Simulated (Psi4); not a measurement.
# C2H2FSi (SMILES C#C[SiH]F) at UTPSS/def2-SVPD, part 2 of 2

Psi4 1.11. Earlier steps stand in the parts before.

### 3 The quartet at the same level

File job.in:

```
memory 1600 MB

molecule molecule1 {
  0 4
  C      0.118100    -0.680000    -1.605700
  C      0.120400    -0.213700    -0.490100
  Si     0.338300     0.466700     1.168800
  F     -0.478000    -0.412300     2.226800
  H      0.100300    -1.089200    -2.590300
  H     -0.157100     1.864400     1.244300
  symmetry c1
  no_reorient
  no_com
}

set {
  reference uks
  puream true
  e_convergence 1e-09
  d_convergence 1e-08
  scf_type pk
  dft_radial_points 99
  dft_spherical_points 590
  maxiter 200
}

gradient("tpss/def2-SVPD")
print_variables()
```

Run with:

```console
$ psi4 -n 1 job.in job.out
```

job.out:

```text
Psi4 1.11 release

gradient() will perform analytic gradient computation.

   => Loading Basis Set <=

    Name: DEF2-SVPD
    Role: ORBITAL
    Keyword: BASIS

         ---------------------------------------------------------
                                   SCF
                              UKS Reference
                        1 Threads,   1525 MiB Core
         ---------------------------------------------------------

  ==> Geometry <==

    Molecular point group: c1
    Full point group: C1

    Geometry (in Angstrom), charge = 0, multiplicity = 4:

       Center              X                  Y                   Z               Mass
    ------------   -----------------  -----------------  -----------------  -----------------
         C            0.118100000000    -0.680000000000    -1.605700000000    12.000000000000
         C            0.120400000000    -0.213700000000    -0.490100000000    12.000000000000
         SI           0.338300000000     0.466700000000     1.168800000000    27.976926534650
         F           -0.478000000000    -0.412300000000     2.226800000000    18.998403162730
         H            0.100300000000    -1.089200000000    -2.590300000000     1.007825032230
         H           -0.157100000000     1.864400000000     1.244300000000     1.007825032230

  Running in c1 symmetry.

  Rotational constants: A =      0.66669  B =      0.09346  C =      0.08448 [cm^-1]
  Rotational constants: A =  19986.78498  B =   2801.73663  C =   2532.61293 [MHz]
  Nuclear repulsion =  130.576000701221858

  Charge       = 0
  Multiplicity = 4
  Electrons    = 37
  Nalpha       = 20
  Nbeta        = 17

  ==> Algorithm <==

  SCF Algorithm Type is PK.
  DIIS enabled.
  MOM disabled.
  Fractional occupation disabled.
  Guess Type is SAD.
  Energy threshold   = 1.00e-09
  Density threshold  = 1.00e-08
  Integral threshold = 1.00e-12

  ==> Primary Basis <==

  Basis Set: DEF2-SVPD
    Blend: DEF2-SVPD
    Number of shells: 43
    Number of basis functions: 103
    Number of Cartesian functions: 111
    Spherical Harmonics?: true
    Max angular momentum: 2

  ==> DFT Potential <==

   => LibXC <=

    Version 7.1.2

   => Composite Functional: TPSS <=

    TPSS Meta-GGA XC Functional

    Deriv               =              1
    GGA                 =           TRUE
    Meta                =           TRUE

    Exchange Hybrid     =          FALSE
    MP2 Hybrid          =          FALSE

   => Exchange Functionals <=

    1.0000   XC_MGGA_X_TPSS

   => Correlation Functionals <=

    1.0000   XC_MGGA_C_TPSS

   => LibXC Density Thresholds  <==

    XC_MGGA_C_TPSS:  1.00E-15
    XC_MGGA_X_TPSS:  1.00E-15

   => Molecular Quadrature <=

    Radial Scheme          =       TREUTLER
    Pruning Scheme         =           NONE
    Nuclear Scheme         =       TREUTLER

    Blocking Scheme        =         OCTREE
    BS radius alpha        =              1
    Pruning alpha          =              1
    Radial Points          =             99
    Spherical Points       =            590
    Total Points           =         338033
    Total Blocks           =           2501
    Max Points             =            256
    Max Functions          =            101
    Weights Tolerance      =       1.00E-15

  ==> Integral Setup <==

  Using in-core PK algorithm.
   Calculation information:
      Number of atoms:                   6
      Number of AO shells:              43
      Number of primitives:             75
      Number of atomic orbitals:       111
      Number of basis functions:       103

      Integral cutoff                 1.00e-12
      Number of threads:                 1

  Performing in-core PK
  Using 28692092 doubles for integral storage.
  We computed 418945 shell quartets total.
  Whereas there are 447931 unique shell quartets.

  ==> DiskJK: Disk-Based J/K Matrices <==

    J tasked:                  Yes
    K tasked:                   No
    wK tasked:                  No
    Memory [MiB]:              858
    Schwarz Cutoff:          1E-12

  Cached 12.5% of DFT collocation blocks in 0.258 [GiB].

  Minimum eigenvalue in the overlap matrix is 4.2259014596E-05.
  Reciprocal condition number of the overlap matrix is 5.8873050176E-06.
    Using symmetric orthogonalization.

  ==> Pre-Iterations <==

  SCF Guess: Superposition of Atomic Densities via on-the-fly atomic UHF (no occupation information).

   -------------------------
    Irrep   Nso     Nmo
   -------------------------
     A        103     103
   -------------------------
    Total     103     103
   -------------------------

  ==> Iterations <==

                        Total Energy        Delta E     RMS |[F,P]|

   @UKS iter SAD:  -465.97161319178878   -4.65972e+02   0.00000e+00
   @UKS iter   1:  -465.58928498915179    3.82328e-01   9.70256e-03 ADIIS/DIIS
   @UKS iter   2:  -457.29863152230064    8.29065e+00   2.50545e-02 ADIIS/DIIS
   @UKS iter   3:  -466.17740277018675   -8.87877e+00   4.85101e-03 ADIIS/DIIS
   @UKS iter   4:  -466.29543422063546   -1.18031e-01   2.69927e-03 ADIIS/DIIS
   @UKS iter   5:  -466.33592752522259   -4.04933e-02   7.23227e-04 ADIIS/DIIS
   @UKS iter   6:  -466.33849323311438   -2.56571e-03   2.02253e-04 ADIIS/DIIS
   @UKS iter   7:  -466.33889884124670   -4.05608e-04   6.21062e-05 DIIS
   @UKS iter   8:  -466.33893321561675   -3.43744e-05   2.38062e-05 DIIS
   @UKS iter   9:  -466.33893835753219   -5.14192e-06   2.11622e-05 DIIS
   @UKS iter  10:  -466.33894320193383   -4.84440e-06   7.77863e-06 DIIS
   @UKS iter  11:  -466.33894639715987   -3.19523e-06   5.27630e-06 DIIS
   @UKS iter  12:  -466.33894981899766   -3.42184e-06   3.60433e-06 DIIS
   @UKS iter  13:  -466.33895256115250   -2.74215e-06   1.62052e-06 DIIS
   @UKS iter  14:  -466.33895298685303   -4.25701e-07   7.55221e-07 DIIS
   @UKS iter  15:  -466.33895301337554   -2.65225e-08   2.00961e-07 DIIS
   @UKS iter  16:  -466.33895301451571   -1.14017e-09   8.74709e-08 DIIS
   @UKS iter  17:  -466.33895301465003   -1.34321e-10   3.17985e-08 DIIS
   @UKS iter  18:  -466.33895301465844   -8.41283e-12   2.51836e-08 DIIS
   @UKS iter  19:  -466.33895301466299   -4.54747e-12   1.05014e-08 DIIS
   @UKS iter  20:  -466.33895301466299    0.00000e+00   2.27533e-09 DIIS
  Energy and wave function converged.

  ==> Post-Iterations <==

   Electrons on quadrature grid:
      Nalpha   =   20.0000008575 ; deviation = 8.575e-07
      Nbeta    =   17.0000008275 ; deviation = 8.275e-07
      Ntotal   =   37.0000016849 ; deviation = 1.685e-06

   @Spin Contamination Metric:   9.725437144E-03
   @S^2 Expected:                3.750000000E+00
   @S^2 Observed:                3.759725437E+00
   @S   Expected:                1.500000000E+00
   @S   Observed:                1.500000000E+00

    Orbital Energies [Eh]
    ---------------------

    Alpha Occupied:

       1A    -65.726071     2A    -24.420196     3A    -10.055497
       4A    -10.051066     5A     -5.160606     6A     -3.542043
       7A     -3.540517     8A     -3.537239     9A     -1.095887
      10A     -0.766500    11A     -0.558817    12A     -0.507661
      13A     -0.434966    14A     -0.407147    15A     -0.392454
      16A     -0.359200    17A     -0.341916    18A     -0.324289
      19A     -0.199567    20A     -0.111593

    Alpha Virtual:

      21A     -0.052262    22A      0.009838    23A      0.014425
      24A      0.024373    25A      0.038095    26A      0.071568
      27A      0.087747    28A      0.111445    29A      0.114643
      30A      0.128991    31A      0.140595    32A      0.147823
      33A      0.178275    34A      0.187976    35A      0.199527
      36A      0.204553    37A      0.217384    38A      0.222197
      39A      0.227271    40A      0.249289    41A      0.266927
      42A      0.274325    43A      0.287584    44A      0.307979
      45A      0.321216    46A      0.331260    47A      0.350083
      48A      0.358441    49A      0.401101    50A      0.411716
      51A      0.424027    52A      0.452304    53A      0.466558
      54A      0.479944    55A      0.534139    56A      0.556977
      57A      0.577172    58A      0.597733    59A      0.607825
      60A      0.632273    61A      0.663207    62A      0.676319
      63A      0.689008    64A      0.759433    65A      0.770315
      66A      0.791643    67A      0.840301    68A      0.861789
      69A      0.882641    70A      0.929394    71A      0.968500
      72A      1.007608    73A      1.019392    74A      1.031669
      75A      1.054717    76A      1.100217    77A      1.139782
      78A      1.363211    79A      1.407972    80A      1.444258
      81A      1.522022    82A      1.558417    83A      1.588937
      84A      1.591806    85A      1.707463    86A      1.726935
      87A      1.787681    88A      1.809437    89A      1.829414
      90A      1.911718    91A      1.919887    92A      2.059316
      93A      2.140154    94A      2.178337    95A      2.657644
      96A      2.674259    97A      2.743945    98A      3.284835
      99A      3.288013   100A      3.297605   101A      3.343403
     102A      3.506990   103A      3.676104

    Beta Occupied:

       1A    -65.723258     2A    -24.416605     3A    -10.039663
       4A    -10.036851     5A     -5.157132     6A     -3.537623
       7A     -3.535364     8A     -3.533778     9A     -1.089308
      10A     -0.719532    11A     -0.530226    12A     -0.493209
      13A     -0.422081    14A     -0.395086    15A     -0.379272
      16A     -0.330284    17A     -0.296758

    Beta Virtual:

      18A     -0.243741    19A     -0.124109    20A     -0.025468
      21A     -0.013996    22A      0.022542    23A      0.044862
      24A      0.055848    25A      0.059010    26A      0.092158
      27A      0.106631    28A      0.121563    29A      0.130129
      30A      0.147419    31A      0.155914    32A      0.173763
      33A      0.191558    34A      0.207854    35A      0.215393
      36A      0.220117    37A      0.238667    38A      0.242740
      39A      0.260694    40A      0.267278    41A      0.281002
      42A      0.295549    43A      0.302665    44A      0.323423
      45A      0.338742    46A      0.345877    47A      0.368219
      48A      0.383252    49A      0.422013    50A      0.427938
      51A      0.442526    52A      0.469207    53A      0.487767
      54A      0.498094    55A      0.550734    56A      0.573696
      57A      0.604438    58A      0.622802    59A      0.630855
      60A      0.657273    61A      0.678832    62A      0.690682
      63A      0.719799    64A      0.789513    65A      0.813485
      66A      0.820048    67A      0.868786    68A      0.881073
      69A      0.903996    70A      0.950816    71A      1.013645
      72A      1.043266    73A      1.054843    74A      1.085896
      75A      1.099917    76A      1.136767    77A      1.192375
      78A      1.406591    79A      1.421360    80A      1.488694
      81A      1.566563    82A      1.602405    83A      1.672335
      84A      1.677585    85A      1.718408    86A      1.770559
      87A      1.824915    88A      1.869713    89A      1.878960
      90A      2.001980    91A      2.010930    92A      2.072850
      93A      2.185478    94A      2.223528    95A      2.736332
      96A      2.762744    97A      2.813883    98A      3.291073
      99A      3.293319   100A      3.305605   101A      3.349669
     102A      3.519809   103A      3.801300

    Final Occupation by Irrep:
              A
    DOCC [    17 ]
    SOCC [     3 ]
    NA   [    20 ]
    NB   [    17 ]

  @UKS Final Energy:  -466.33895301466299

   => Energetics <=

    Nuclear Repulsion Energy =            130.5760007012218580
    One-Electron Energy =                -902.3071444679003434
    Two-Electron Energy =                 348.3686268743628602
    DFT Exchange-Correlation Energy =     -42.9764361223473230
    Empirical Dispersion Energy =           0.0000000000000000
    VV10 Nonlocal Energy =                  0.0000000000000000
    Total Energy =                       -466.3389530146629909

  UHF NO Occupations:
  HONO-2 :   18  A 1.0000000
  HONO-1 :   19  A 1.0000000
  HONO-0 :   20  A 1.0000000
  LUNO+0 :   21  A 0.0018496
  LUNO+1 :   22  A 0.0016087
  LUNO+2 :   23  A 0.0008718
  LUNO+3 :   24  A 0.0002644

Computation Completed

Properties will be evaluated at   0.000000,   0.000000,   0.000000 [a0]

Properties computed using the SCF density matrix

 Multipole Moments:

 ------------------------------------------------------------------------------------
     Multipole            Electronic (a.u.)      Nuclear  (a.u.)        Total (a.u.)
 ------------------------------------------------------------------------------------

 L = 1.  Multiply by 2.5417464519 to convert [e a0] to [Debye]
 Dipole X            :         -3.2433334            3.4173807            0.1740473
 Dipole Y            :          3.3303569           -3.3332879           -0.0029310
 Dipole Z            :        -43.4076848           42.4878463           -0.9198385
 Magnitude           :                                                    0.9361645

 ------------------------------------------------------------------------------------

	total time  =        141 seconds =       2.35 minutes

         ------------------------------------------------------------
                                   SCF GRAD
         ------------------------------------------------------------

  ==> Geometry <==

    Molecular point group: c1
    Full point group: C1

    Geometry (in Angstrom), charge = 0, multiplicity = 4:

       Center              X                  Y                   Z               Mass
    ------------   -----------------  -----------------  -----------------  -----------------
         C            0.118100000000    -0.680000000000    -1.605700000000    12.000000000000
         C            0.120400000000    -0.213700000000    -0.490100000000    12.000000000000
         SI           0.338300000000     0.466700000000     1.168800000000    27.976926534650
         F           -0.478000000000    -0.412300000000     2.226800000000    18.998403162730
         H            0.100300000000    -1.089200000000    -2.590300000000     1.007825032230
         H           -0.157100000000     1.864400000000     1.244300000000     1.007825032230

  Nuclear repulsion =  130.576000701221858

  ==> Basis Set <==

  Basis Set: DEF2-SVPD
    Blend: DEF2-SVPD
    Number of shells: 43
    Number of basis functions: 103
    Number of Cartesian functions: 111
    Spherical Harmonics?: true
    Max angular momentum: 2

  ==> DirectJKGrad: Integral-Direct SCF Gradients <==

    Gradient:                    1
    J tasked:                  Yes
    K tasked:                   No
    wK tasked:                  No
    Integrals threads:           1
    Schwarz Cutoff:          1E-12

  ==> DFT Potential <==

   => LibXC <=

    Version 7.1.2

   => Composite Functional: TPSS <=

    TPSS Meta-GGA XC Functional

    Deriv               =              1
    GGA                 =           TRUE
    Meta                =           TRUE

    Exchange Hybrid     =          FALSE
    MP2 Hybrid          =          FALSE

   => Exchange Functionals <=

    1.0000   XC_MGGA_X_TPSS

   => Correlation Functionals <=

    1.0000   XC_MGGA_C_TPSS

   => LibXC Density Thresholds  <==

    XC_MGGA_C_TPSS:  1.00E-15
    XC_MGGA_X_TPSS:  1.00E-15

   => Molecular Quadrature <=

    Radial Scheme          =       TREUTLER
    Pruning Scheme         =           NONE
    Nuclear Scheme         =       TREUTLER

    Blocking Scheme        =         OCTREE
    BS radius alpha        =              1
    Pruning alpha          =              1
    Radial Points          =             99
    Spherical Points       =            590
    Total Points           =         338033
    Total Blocks           =           2501
    Max Points             =            256
    Max Functions          =            101
    Weights Tolerance      =       1.00E-15

  -Total Gradient:
     Atom            X                  Y                   Z
    ------   -----------------  -----------------  -----------------
       1        0.002514883521     0.088445625158     0.211509492612
       2       -0.005495541227    -0.093170344303    -0.216480331279
       3       -0.022887405168    -0.017200915873     0.034833557018
       4        0.023456493720     0.021085891497    -0.032923625961
       5       -0.000096506063     0.002895894703     0.005925157488
       6        0.002530169305    -0.002055770406    -0.002882893161

	total time  =         14 seconds =       0.23 minutes

  Variable Map:
  ----------------------------------------------------------------------------
  "CURRENT ENERGY"              =>    -466.338953014663
  "CURRENT REFERENCE ENERGY"    =>    -466.338953014663
  "DD SOLVATION ENERGY"         =>       0.000000000000
  "DFT FUNCTIONAL TOTAL ENERGY" =>    -466.338953014663
  "DFT TOTAL ENERGY"            =>    -466.338953014663
  "DFT VV10 ENERGY"             =>       0.000000000000
  "DFT XC ENERGY"               =>     -42.976436122347
  "GRID ELECTRONS ALPHA"        =>      20.000000857468
  "GRID ELECTRONS BETA"         =>      17.000000827475
  "GRID ELECTRONS TOTAL"        =>      37.000001684942
  "NUCLEAR REPULSION ENERGY"    =>     130.576000701222
  "ONE-ELECTRON ENERGY"         =>    -902.307144467900
  "PCM POLARIZATION ENERGY"     =>       0.000000000000
  "PE ENERGY"                   =>       0.000000000000
  "SCF ITERATION ENERGY"        =>    -466.338953014663
  "SCF ITERATIONS"              =>      20.000000000000
  "SCF TOTAL ENERGY"            =>    -466.338953014663
  "TWO-ELECTRON ENERGY"         =>     348.368626874363
  "XC GRID RADIAL POINTS"       =>      99.000000000000
  "XC GRID SPHERICAL POINTS"    =>     590.000000000000
  "XC GRID TOTAL POINTS"        =>  338033.000000000000

  Array Variable Map:
  ----------------------------------------------------------------------------
  "CURRENT DIPOLE"              =>       0.174047343182 ... -0.919838535424 1 by 3
  "CURRENT GRADIENT"            =>       0.002514883521 ... -0.002882893161 6 by 3
  "DFT TOTAL GRADIENT"          =>       0.002514883521 ... -0.002882893161 6 by 3
  "SCF DIPOLE"                  =>       0.174047343182 ... -0.919838535424 1 by 3
  "SCF TOTAL ENERGIES"          =>    -465.971613191789 ... -466.338953014663 1 by 21
  "SCF TOTAL GRADIENT"          =>       0.002514883521 ... -0.002882893161 6 by 3

    Psi4 run time: 0:02:35.26
```

Run time: 2.6 min. Hardware: 1 thread of AMD EPYC 7R43 (Zen 3), shared host; peak memory 0.7 GiB.

### 4 Results

What follows sums up all 2 parts.

At UTPSS/def2-SVPD:

```
                                        quantity          value
                           doublet: total energy  -466.51958 Eh
                          doublet: dipole moment         1.67 D
     doublet: HOMO energy (highest over α and β)       -5.47 eV
      doublet: LUMO energy (lowest over α and β)       -3.60 eV
                                   doublet: ⟨S²⟩          0.754
               doublet: largest force on an atom     1.854 eV/Å
                           quartet: total energy  -466.33895 Eh
                          quartet: dipole moment         2.38 D
     quartet: HOMO energy (highest over α and β)       -3.04 eV
                                   quartet: ⟨S²⟩          3.760
               quartet: largest force on an atom    12.122 eV/Å
vertical energy of the quartet above the doublet       4.915 eV
```

What this shows: At this shape the quartet lies 4.92 eV (113 kcal/mol) above the doublet. The largest force (doublet) is 1.85 eV/Å: the shape isn't a stationary point for this species at this level.
